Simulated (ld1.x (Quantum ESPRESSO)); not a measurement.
# Promethium: generating and testing a TM potential

Task: generate the file, and judge it by its errors in other configurations, its logarithmic derivatives, its ghosts and its cutoff.

The numbers are computed with ld1.x (Quantum ESPRESSO) 7.5 (PBE, scalar-relativistic, spin-unpolarised reference atom).

## (1) Settings

Typed settings, in words:

| Item | Value |
| --- | --- |
| element | promethium (Pm, Z = 61) |
| type | norm-conserving Troullier–Martins (Kleinman–Bylander form) |
| frozen core | [Xe] |
| valence charge | 7 |
| reference configuration | 4f4 5d1 6s2 6p0 |
| partial waves | 6s (bound): rc 3.15 bohr; 6p (bound, empty): rc 3.55 bohr; 5d (bound): rc 3.20 bohr; 4f (bound): rc 1.25 bohr |
| local potential | all-electron potential smoothed inside 3.15 bohr (lloc = -2) |
| core correction | a·sin(br)/r model core inside 1.25 bohr |

The outer shells as boxes (Hund's rule for the drawing; the calculation is spin-unpolarised):

```
[Xe] core
4f [↑ ][↑ ][↑ ][↑ ][  ][  ][  ]
5d [↑ ][  ][  ][  ][  ]
6s [↑↓]
6p [  ][  ][  ]
```

## (2) The generation run

The input, Pm.in:

```
 &input
   title='Pm', zed=61., rel=1, dft='PBE', iswitch=3,
   config='[Xe] 4f4 5d1 6s2 6p0',
   nld=4, rlderiv=3.85, eminld=-3.0, emaxld=5.0, deld=0.02
 /
 &inputp
   pseudotype=2, tm=.true., lloc=-2, rcloc=3.15,
   nlcc=.true., rcore=1.25,
   file_pseudopw='Pm.UPF', file_wfcaegen='ae.wfc', file_wfcncgen='nc.wfc', file_beta='beta', file_chi='chi'
 /
4
6S  1  0   2.00   0.00  3.15  3.15  0.0
6P  2  1   0.00   0.00  3.55  3.55  0.0
5D  3  2   1.00   0.00  3.20  3.20  0.0
4F  4  3   4.00   0.00  1.25  1.25  0.0
 &test
   configts(1)='4f4 5d1 6s2 6p0'
 /
```

On the command line:

```bash
$ ld1.x < Pm.in > Pm.out
```

What the program wrote to Pm.out (without the banner and most projector matrices):

```text
     Program LD1 v.7.5
     --------------------------- All-electron run ----------------------------

     Pm
     scalar relativistic calculation

     atomic number is 61.00
     dft =PBE   lsd =0 sic =0 latt =0  beta=0.20 tr2=1.0E-14
     Exchange-correlation= PBE
                           (   1   4   3   4   0   0   0)
     mesh =1259 r(mesh) = 100.89962 a.u. xmin = -7.00 dx = 0.01250
     1 Ry =  13.60569312 eV, c = 137.03599908

     n l     nl                  e(Ry)          e(Ha)          e(eV)
     1 0     1S 1( 2.00)     -3309.6858     -1654.8429    -45030.5689
     2 0     2S 1( 2.00)      -538.5223      -269.2612     -7326.9696
     2 1     2P 1( 6.00)      -480.9335      -240.4668     -6543.4337
     3 0     3S 1( 2.00)      -117.8768       -58.9384     -1603.7952
     3 1     3P 1( 6.00)       -99.7975       -49.8988     -1357.8145
     4 0     4S 1( 2.00)       -23.8430       -11.9215      -324.4004
     4 1     4P 1( 6.00)       -17.8998        -8.9499      -243.5397
     3 2     3D 1(10.00)       -75.0258       -37.5129     -1020.7784
     5 0     5S 1( 2.00)        -3.3230        -1.6615       -45.2122
     5 1     5P 1( 6.00)        -1.8628        -0.9314       -25.3450
     4 2     4D 1(10.00)        -9.5039        -4.7520      -129.3075
     4 3     4F 1( 4.00)        -0.5497        -0.2749        -7.4792
     5 2     5D 1( 1.00)        -0.2085        -0.1042        -2.8366
     6 0     6S 1( 2.00)        -0.2889        -0.1445        -3.9313
     6 1     6P 1( 0.00)        -0.0984        -0.0492        -1.3388

     final scf error:  4.2E-15 reached in  30 iterations

     Etot =  -20040.960291 Ry,  -10020.480145 Ha, -272671.155609 eV

     Ekin =   21377.385604 Ry,   10688.692802 Ha,  290854.148303 eV
     Encl =  -48704.951213 Ry,  -24352.475606 Ha, -662664.619770 eV
     Eh   =    7743.191005 Ry,    3871.595502 Ha,  105351.480604 eV
     Exc  =    -456.585687 Ry,    -228.292844 Ha,   -6212.164745 eV

     normalization and overlap integrals

     s(1S/1S) =  1.000000  <r> =   0.0232  <r2> =    0.0007  r(max) =   0.0148
     s(2S/2S) =  1.000000  <r> =   0.0990  <r2> =    0.0116  r(max) =   0.0843
     s(2P/2P) =  1.000000  <r> =   0.0871  <r2> =    0.0093  r(max) =   0.0673
     s(3S/3S) =  1.000000  <r> =   0.2605  <r2> =    0.0775  r(max) =   0.2379
     s(3P/3P) =  1.000000  <r> =   0.2588  <r2> =    0.0776  r(max) =   0.2350
     s(4S/4S) =  1.000000  <r> =   0.5920  <r2> =    0.3953  r(max) =   0.5497
     s(4P/4P) =  1.000000  <r> =   0.6263  <r2> =    0.4460  r(max) =   0.5779
     s(3D/3D) =  1.000000  <r> =   0.2363  <r2> =    0.0657  r(max) =   0.1924
     s(5S/5S) =  1.000000  <r> =   1.4168  <r2> =    2.2563  r(max) =   1.2701
     s(5P/5P) =  1.000000  <r> =   1.6501  <r2> =    3.0906  r(max) =   1.4393
     s(4D/4D) =  1.000000  <r> =   0.6848  <r2> =    0.5437  r(max) =   0.6000
     s(4F/4F) =  1.000000  <r> =   0.9598  <r2> =    1.2156  r(max) =   0.6229
     s(5D/5D) =  1.000000  <r> =   2.8725  <r2> =   10.1134  r(max) =   2.0424
     s(6S/6S) =  1.000000  <r> =   4.1569  <r2> =   19.6114  r(max) =   3.5400
     s(6P/6P) =  1.000000  <r> =   5.7685  <r2> =   38.3161  r(max) =   4.7191

     ------------------------ End of All-electron run ------------------------

     --------------------- Generating NC pseudopotential ---------------------

      Generating local potential from pseudized AE potential:
      Matching radius rcloc =   3.1500
      Enforcing V''(0)=0 (lloc=-2)

      Local pseudo, rcloc= 3.124 Estimated cut-off energy=     3.47 Ry

      Computing core charge for nlcc:

       r > 1.25 : true rho core
       r < 1.25 : rho core = a sin(br)/r    a=   8.70  b=   1.79

      Integrated core pseudo-charge :  12.16

      Wfc   6S  rcut= 3.124  Using Troullier-Martins method

      Wfc   6P  rcut= 3.540  Using Troullier-Martins method

      Wfc   5D  rcut= 3.203  Using Troullier-Martins method

      Wfc   4F  rcut= 1.239  Using Troullier-Martins method

     ------------------- End of pseudopotential generation -------------------

     [... the all-electron block is printed once more ...]


     Computing logarithmic derivative in   3.83971
     Computing logarithmic derivative in   3.83971
     Computing the partial wave expansion
     R is outside the sphere for l=    0 j= 0.00
     R is outside the sphere for l=    1 j= 0.00
     R is outside the sphere for l=    2 j= 0.00
     R is outside the sphere for l=    3 j= 0.00

     ---------------------- Testing the pseudopotential ----------------------

     Pm
     scalar relativistic calculation

     atomic number is 61.00   valence charge is  7.00
     dft =PBE   lsd =0 sic =0 latt =0  beta=0.20 tr2=1.0E-14
     mesh =1259 r(mesh) = 100.89962 xmin = -7.00 dx = 0.01250

     n l     nl             e AE (Ry)        e PS (Ry)    De AE-PS (Ry)
     4 3     4F   1( 4.00)       -0.54971       -0.54969       -0.00002
     3 2     5D   1( 1.00)       -0.20848       -0.20848        0.00000
     1 0     6S   1( 2.00)       -0.28895       -0.28895        0.00000
     2 1     6P   1( 0.00)       -0.09840       -0.09840       -0.00000

     eps = 3.0E-15  iter =  5

     Etot =  -20040.960291 Ry,  -10020.480145 Ha, -272671.155609 eV
     Etotps =   -41.598406 Ry,     -20.799203 Ha,    -565.975147 eV

     Ekin =     106.405838 Ry,      53.202919 Ha,    1447.725180 eV
     Encl =     -50.327066 Ry,     -25.163533 Ha,    -684.734615 eV
     Ehrt =      24.946114 Ry,      12.473057 Ha,     339.409174 eV
     Ecxc =     -23.969575 Ry,     -11.984787 Ha,    -326.122680 eV
     (Ecc =     -14.448970 Ry,      -7.224485 Ha,    -196.588258 eV)
     Epseu=     -98.653717 Ry,     -49.326859 Ha,   -1342.252205 eV

     ---------------------- End of pseudopotential test ----------------------
```

It took 1.7 s on 1 thread of Neoverse-V2, shared host. (Generation and the later configuration tests together.)

Partial waves on a coarse radial grid (AE all-electron, PS pseudo):

| r (bohr) | 6p AE | 6p PS |
| --- | --- | --- |
| 0.178 | -0.0746 | 0.0022 |
| 0.355 | 0.0570 | 0.0084 |
| 0.533 | 0.1064 | 0.0184 |
| 0.710 | 0.0158 | 0.0311 |
| 0.888 | -0.0941 | 0.0459 |
| 1.065 | -0.1659 | 0.0616 |
| 1.243 | -0.1917 | 0.0776 |
| 1.420 | -0.1796 | 0.0933 |
| 1.598 | -0.1413 | 0.1087 |
| 1.775 | -0.0879 | 0.1241 |
| 1.953 | -0.0268 | 0.1405 |
| 2.130 | 0.0358 | 0.1586 |
| 2.308 | 0.0971 | 0.1797 |
| 2.485 | 0.1543 | 0.2043 |
| 2.662 | 0.2069 | 0.2330 |
| 2.840 | 0.2544 | 0.2654 |
| 3.018 | 0.2965 | 0.2998 |
| 3.195 | 0.3331 | 0.3337 |
| 3.373 | 0.3648 | 0.3648 |
| 3.550 | 0.3912 | 0.3912 |
| 3.728 | 0.4132 | 0.4132 |
| 3.905 | 0.4305 | 0.4305 |
| 4.083 | 0.4438 | 0.4438 |
| 4.260 | 0.4533 | 0.4533 |
| 4.438 | 0.4593 | 0.4593 |
| 4.615 | 0.4621 | 0.4621 |

## (3) Configuration tests

The input, Pm.test.in:

```
 &input
   title='Pm', zed=61., rel=1, dft='PBE', iswitch=2,
   config='[Xe] 4f4 5d1 6s2 6p0'
 /
 &test
   file_pseudo='Pm.UPF', nconf=8,
   configts(1)='4f4 5d1 6s2 6p0',
   configts(2)='4f5 5d0 6s2 6p0',
   configts(3)='4f5 5d0 6s1 6p0',
   configts(4)='4f5 5d0 6s0 6p0',
   configts(5)='4f5 5d0 6s0 6p1',
   configts(6)='4f4 5d0 6s0 6p0',
   configts(7)='4f4 5d1 6s1 6p0',
   configts(8)='4f5 5d0 6s1.5 6p0'
 /
```

On the command line:

```bash
$ ld1.x < Pm.test.in > Pm.test.out
```

Pm.test.out, the pseudopotential blocks, each with the warnings that came before it:

```text
     ---------------------- Testing the pseudopotential ----------------------

     Pm
     scalar relativistic calculation

     atomic number is 61.00   valence charge is  7.00
     dft =PBE   lsd =0 sic =0 latt =0  beta=0.20 tr2=1.0E-14
     mesh =1259 r(mesh) = 100.89962 xmin = -7.00 dx = 0.01250

     n l     nl             e AE (Ry)        e PS (Ry)    De AE-PS (Ry)
     4 3     4F   1( 4.00)       -0.54971       -0.54969       -0.00002
     3 2     5D   1( 1.00)       -0.20848       -0.20848        0.00000
     1 0     6S   1( 2.00)       -0.28895       -0.28895        0.00000
     2 1     6P   1( 0.00)       -0.09840       -0.09840       -0.00000

     eps = 6.5E-15  iter =  5

     Etot =  -20040.960291 Ry,  -10020.480145 Ha, -272671.155609 eV
     Etotps =   -41.598407 Ry,     -20.799204 Ha,    -565.975165 eV

     Ekin =     106.405834 Ry,      53.202917 Ha,    1447.725129 eV
     Encl =     -50.327067 Ry,     -25.163533 Ha,    -684.734623 eV
     Ehrt =      24.946115 Ry,      12.473057 Ha,     339.409180 eV
     Ecxc =     -23.969575 Ry,     -11.984787 Ha,    -326.122681 eV
     (Ecc =     -14.448970 Ry,      -7.224485 Ha,    -196.588258 eV)
     Epseu=     -98.653715 Ry,     -49.326857 Ha,   -1342.252170 eV

     ---------------------- End of pseudopotential test ----------------------

     BEWARE! Errors in PS-KS equations
     Warning: n=1, l=0 expected 0 nodes, found 1
     Warning: n=2, l=1 expected 0 nodes, found 3
     Warning: n=3, l=2 expected 0 nodes, found 2
     ---------------------- Testing the pseudopotential ----------------------

     Pm
     [...]
     n l     nl             e AE (Ry)        e PS (Ry)    De AE-PS (Ry)
     4 3     4F   1( 5.00)       -0.15819       -0.01424       -0.14395  !
     3 2     5D   1( 0.00)       -0.13249       -0.13249        0.00000
     1 0     6S   1( 2.00)       -0.26032       -0.40539        0.14506  !
     2 1     6P   1( 0.00)       -0.08965       -0.08965        0.00000

     eps = 2.7E-16  iter = 18

     Etot =  -20041.139296 Ry,  -10020.569648 Ha, -272673.591103 eV
     Etotps =   -15.330930 Ry,      -7.665465 Ha,    -208.587928 eV
     dEtot_ae =      -0.179006 Ry
     dEtot_ps =      26.267477 Ry,   Delta E=     -26.446483 Ry

     [...]
     ---------------------- End of pseudopotential test ----------------------

     ---------------------- Testing the pseudopotential ----------------------

     Pm
     [...]
     n l     nl             e AE (Ry)        e PS (Ry)    De AE-PS (Ry)
     4 3     4F   1( 5.00)       -0.59916       -0.44489       -0.15427  !
     3 2     5D   1( 0.00)       -0.53395       -0.51976       -0.01419  !
     1 0     6S   1( 1.00)       -0.61079       -0.61970        0.00891  !
     2 1     6P   1( 0.00)       -0.38764       -0.39548        0.00784  !

     eps = 3.1E-15  iter = 13

     Etot =  -20040.707645 Ry,  -10020.353822 Ha, -272667.718180 eV
     Etotps =   -41.260051 Ry,     -20.630026 Ha,    -561.371598 eV
     dEtot_ae =       0.252646 Ry
     dEtot_ps =       0.338356 Ry,   Delta E=      -0.085710 Ry

     [...]
     ---------------------- End of pseudopotential test ----------------------

     ---------------------- Testing the pseudopotential ----------------------

     Pm
     [...]
     n l     nl             e AE (Ry)        e PS (Ry)    De AE-PS (Ry)
     4 3     4F   1( 5.00)       -1.11651       -0.94464       -0.17187  !
     3 2     5D   1( 0.00)       -0.99993       -0.98243       -0.01750  !
     1 0     6S   1( 0.00)       -0.99884       -1.01125        0.01240  !
     2 1     6P   1( 0.00)       -0.71435       -0.73109        0.01674  !

     eps = 3.3E-15  iter = 10

     Etot =  -20039.903542 Ry,  -10019.951771 Ha, -272656.777802 eV
     Etotps =   -40.446796 Ry,     -20.223398 Ha,    -550.306696 eV
     dEtot_ae =       1.056749 Ry
     dEtot_ps =       1.151611 Ry,   Delta E=      -0.094862 Ry

     [...]
     ---------------------- End of pseudopotential test ----------------------

     ---------------------- Testing the pseudopotential ----------------------

     Pm
     [...]
     n l     nl             e AE (Ry)        e PS (Ry)    De AE-PS (Ry)
     4 3     4F   1( 5.00)       -0.68505       -0.52435       -0.16070  !
     3 2     5D   1( 0.00)       -0.60081       -0.58442       -0.01640  !
     1 0     6S   1( 0.00)       -0.66019       -0.66743        0.00724  !
     2 1     6P   1( 1.00)       -0.43491       -0.44057        0.00566  !

     eps = 5.3E-15  iter = 16

     Etot =  -20040.483290 Ry,  -10020.241645 Ha, -272664.665682 eV
     Etotps =   -41.034333 Ry,     -20.517166 Ha,    -558.300540 eV
     dEtot_ae =       0.477001 Ry
     dEtot_ps =       0.564075 Ry,   Delta E=      -0.087074 Ry

     [...]
     ---------------------- End of pseudopotential test ----------------------

     ---------------------- Testing the pseudopotential ----------------------

     Pm
     [...]
     n l     nl             e AE (Ry)        e PS (Ry)    De AE-PS (Ry)
     4 3     4F   1( 4.00)       -2.32653       -2.39179        0.06527  !
     3 2     5D   1( 0.00)       -1.78589       -1.82112        0.03523  !
     1 0     6S   1( 0.00)       -1.59068       -1.63908        0.04841  !
     2 1     6P   1( 0.00)       -1.22427       -1.30360        0.07933  !

     eps = 4.5E-15  iter =  5

     Etot =  -20038.198647 Ry,  -10019.099323 Ha, -272633.581524 eV
     Etotps =   -38.814591 Ry,     -19.407296 Ha,    -528.099414 eV
     dEtot_ae =       2.761644 Ry
     dEtot_ps =       2.783816 Ry,   Delta E=      -0.022172 Ry

     [...]
     ---------------------- End of pseudopotential test ----------------------

     ---------------------- Testing the pseudopotential ----------------------

     Pm
     [...]
     n l     nl             e AE (Ry)        e PS (Ry)    De AE-PS (Ry)
     4 3     4F   1( 4.00)       -1.00049       -0.99234       -0.00815  !
     3 2     5D   1( 1.00)       -0.62818       -0.62712       -0.00106
     1 0     6S   1( 1.00)       -0.65339       -0.65397        0.00058
     2 1     6P   1( 0.00)       -0.41185       -0.41278        0.00093

     eps = 3.8E-15  iter =  9

     Etot =  -20040.492897 Ry,  -10020.246448 Ha, -272664.796387 eV
     Etotps =   -41.130786 Ry,     -20.565393 Ha,    -559.612857 eV
     dEtot_ae =       0.467394 Ry
     dEtot_ps =       0.467621 Ry,   Delta E=      -0.000227 Ry

     [...]
     ---------------------- End of pseudopotential test ----------------------

     ---------------------- Testing the pseudopotential ----------------------

     Pm
     [...]
     n l     nl             e AE (Ry)        e PS (Ry)    De AE-PS (Ry)
     4 3     4F   1( 5.00)       -0.36809       -0.22607       -0.14202  !
     3 2     5D   1( 0.00)       -0.32406       -0.31325       -0.01081  !
     1 0     6S   1( 1.50)       -0.42999       -0.43904        0.00905  !
     2 1     6P   1( 0.00)       -0.23267       -0.23966        0.00699  !

     eps = 7.8E-15  iter = 14

     Etot =  -20040.967306 Ry,  -10020.483653 Ha, -272671.251053 eV
     Etotps =   -41.524318 Ry,     -20.762159 Ha,    -564.967130 eV
     dEtot_ae =      -0.007015 Ry
     dEtot_ps =       0.074089 Ry,   Delta E=      -0.081104 Ry

     [...]
     ---------------------- End of pseudopotential test ----------------------
```

1 test gave no usable energy difference (4f5 5d0 6s2 6p0).

The tests as a table, with energies relative to 4f4 5d1 6s2 6p0.

| valence configuration | charge | ΔE all-electron (eV) | error AE − PS (meV) |
| --- | --- | --- | --- |
| 4f5 5d0 6s1 6p0 | +1 | 3.437 | -1166 |
| 4f5 5d0 6s0 6p0 | +2 | 14.378 | -1291 |
| 4f5 5d0 6s0 6p1 | +1 | 6.490 | -1185 |
| 4f4 5d0 6s0 6p0 | +3 | 37.574 | -302 |
| 4f4 5d1 6s1 6p0 | +1 | 6.359 | -3.1 |
| 4f5 5d0 6s1.5 6p0 | +0.5 | -0.095 | -1103 |

## (4) Scattering by logarithmic derivatives

Taken from the files of the generation run. The phase is arctan(r·u′/u) with u = r·R, unwrapped, with energies in Ry. A pole is an energy at which the radial function vanishes at the test radius. The pseudo phase is shifted by a multiple of π to meet the all-electron one at the reference energy. Levels narrower than the energy grid can be missing from the poles. The last column is the largest difference on the grid between −1 and +1 Ry.

```tsv
channel	radius (bohr)	reference (Ry)	poles AE	poles PS	window around the reference with phases within 0.05 rad (Ry)	largest difference near zero (rad)
s	3.84	-0.29	0.72	0.43, 1.17, 4.78	below 0.3	2.981
p	3.84	-0.10	-1.84, 1.51	0.76, 2.75	-1.7 to 0.1	0.257
d	3.84	-0.21	0.05, 2.99	0.05, 3.26	below 0.9	0.033
f	3.84	-0.55	-0.55, 1.92	-0.55, 2.41	below 0.4	0.454
```

Phases (rad) along the scan:

| E (Ry) | s AE | s PS | d AE | d PS |
| --- | --- | --- | --- | --- |
| -3.00 | 1.407 | 1.402 | 1.417 | 1.417 |
| -2.52 | 1.385 | 1.382 | 1.402 | 1.402 |
| -2.04 | 1.355 | 1.352 | 1.381 | 1.381 |
| -1.56 | 1.307 | 1.303 | 1.350 | 1.350 |
| -1.08 | 1.207 | 1.201 | 1.292 | 1.292 |
| -0.60 | 0.847 | 0.840 | 1.108 | 1.109 |
| -0.12 | -0.958 | -0.965 | -1.316 | -1.315 |
| 0.36 | -1.461 | -1.520 | -1.750 | -1.744 |
| 0.84 | -1.596 | -4.577 | -2.024 | -1.991 |
| 1.32 | -1.686 | -4.745 | -3.343 | -3.031 |
| 1.80 | -1.799 | -4.833 | -4.402 | -4.321 |
| 2.28 | -2.099 | -4.963 | -4.598 | -4.561 |
| 2.76 | -3.721 | -5.485 | -4.683 | -4.654 |
| 3.24 | -4.429 | -7.381 | -4.741 | -4.710 |
| 3.72 | -4.578 | -7.694 | -4.796 | -4.755 |
| 4.20 | -4.646 | -7.790 | -4.872 | -4.803 |
| 4.68 | -4.688 | -7.844 | -5.048 | -4.871 |

## (5) Cutoff and ghost test in a Bessel basis

This step uses the generator's waves and projectors in a separate script. Basis: spherical Bessel functions vanishing at 20 bohr, q² up to the cutoff; potential fixed at the reference.

All-electron valence levels (Ry): 6s -0.2889, 6p -0.0984, 5d -0.2085, 4f -0.5497. The lowest levels of each channel (Ry) by cutoff; the last column sums, over occupied levels, occupation times the distance from the level at 400 Ry. A positive value at high cutoff is not a bound level.

| cutoff (Ry) | s #1 | p #1 | d #1 | f #1 | Σ f·Δε (mRy) |
| --- | --- | --- | --- | --- | --- |
| 8 | -0.2886 | -0.0981 | -0.1703 | 0.0935 | 2611.7 |
| 25 | -0.2889 | -0.0984 | -0.2085 | 0.0935 | 2572.8 |
| 50 | -0.2889 | -0.0984 | -0.2085 | 0.0935 | 2572.7 |
| 100 | -0.2889 | -0.0984 | -0.2085 | 0.0934 | 2572.4 |
| 180 | -0.2889 | -0.0984 | -0.2085 | -0.5246 | 100.4 |
| 230 | -0.2889 | -0.0984 | -0.2085 | -0.5490 | 2.6 |
| 400 | -0.2889 | -0.0984 | -0.2085 | -0.5497 | 0.0 |

The sum stays within 10 mRy from 230 Ry and within 1 mRy only somewhere over 300 Ry. The sum leaves out empty levels, which can need more. Ghost test: no level below the all-electron spectrum of its channel (s, p, d, f tested).

## (6) Outcome

```
                                                quantity                                             value
               cutoffs for 10 and 1 mRy, occupied levels                            230 Ry and over 300 Ry
                                            bound ghosts                                        none found
                            largest test error (AE − PS)  -1291 meV, for 4f5 5d0 6s0 6p0 (1 test unsolved)
largest phase difference near zero energy, channels read                                         2.981 rad
```

What this shows: The worst unpolarised test, 4f5 5d0 6s0 6p0, is off by 1291 meV on 14.4 eV; by total energies transferability rates as poor. Of the tests 1 gave no usable energy difference, which is a warning in itself. It counts as very hard, with 230 Ry needed at the looser tolerance. The tighter tolerance needs over 300 Ry, and converged work needs a cutoff nearer that. The slowest occupied level is 4f: taken alone it needs 230 Ry to come within 1 mRy, against 15 Ry for 5d. No bound ghost shows below the valence levels. Near zero energy the largest phase difference among the channels read is 2.98 rad, in the s channel. A step near π is an extra or missing state, not a misfit of shape. The pseudo curves have a pole with no partner nearby in the atom's: s at 1.17 Ry. At positive energy that is a spurious or a displaced resonance.
